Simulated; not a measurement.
# SiC (rock salt): relaxing cell and atoms and phonons

Program: an electronic-structure code. Level of theory: DFT PBE, scalar-relativistic, plane waves, PAW. These are calculated values, not measurements.

**1. The structure to begin with**

It takes space group Fm-3m (No. 225, cubic). The conventional cell has a = 3.800 Å, b = 3.800 Å, c = 3.800 Å, α = 90.00°, β = 90.00°, γ = 90.00°. Around Si (site symmetry m-3m) lie 6 C at 1.90 Å. Around C (site symmetry m-3m) lie 6 Si at 1.90 Å.

Structure file:

```
CELL_PARAMETERS angstrom
0.00000 1.90000 1.90000
1.90000 0.00000 1.90000
1.90000 1.90000 0.00000
ATOMIC_POSITIONS crystal
Si 0.00000 0.00000 0.00000
C 0.50000 0.50000 0.50000
```

**2. Relaxing cell and atoms: SiC (rock salt), no spin, 65 GPa**

Contents of input.yaml:

```yaml
crystal:
  lattice:
    - [0.0, 1.9, 1.9]
    - [1.9, 0.0, 1.9]
    - [1.9, 1.9, 0.0]
  atoms:
    - { symbol: Si, position: [0.0, 0.0, 0.0] }
    - { symbol: C, position: [0.5, 0.5, 0.5] }
scf:
  occupations: { method: gaussian, width: 0.05 }
output:
  forces: true
  stress: true
  eigenvalues: true
  write_density: true
  write_potential: true
  elf: true
  volumetric_format: npy
hamiltonian:
  xc: pbe
basis:
  ecutwfc: 560
kpoints:
  mp_grid: { grid: [16, 16, 16] }
relax:
  f_tol: 0.001
  max_steps: 60
  cell: { stress_tol: 0.01, p_target: 65 }
```

Command:

```bash
$ dft run input.yaml --threads 4 --pin off --max-ram 10240MiB --backend cpu --events-out ev --progress --plain --runs-dir out
```

**Question.** How long does this run take on 4 threads of Arm Neoverse V1, shared host, and how much memory does it need?

About 3.4 s, with a peak of 0.32 GiB.
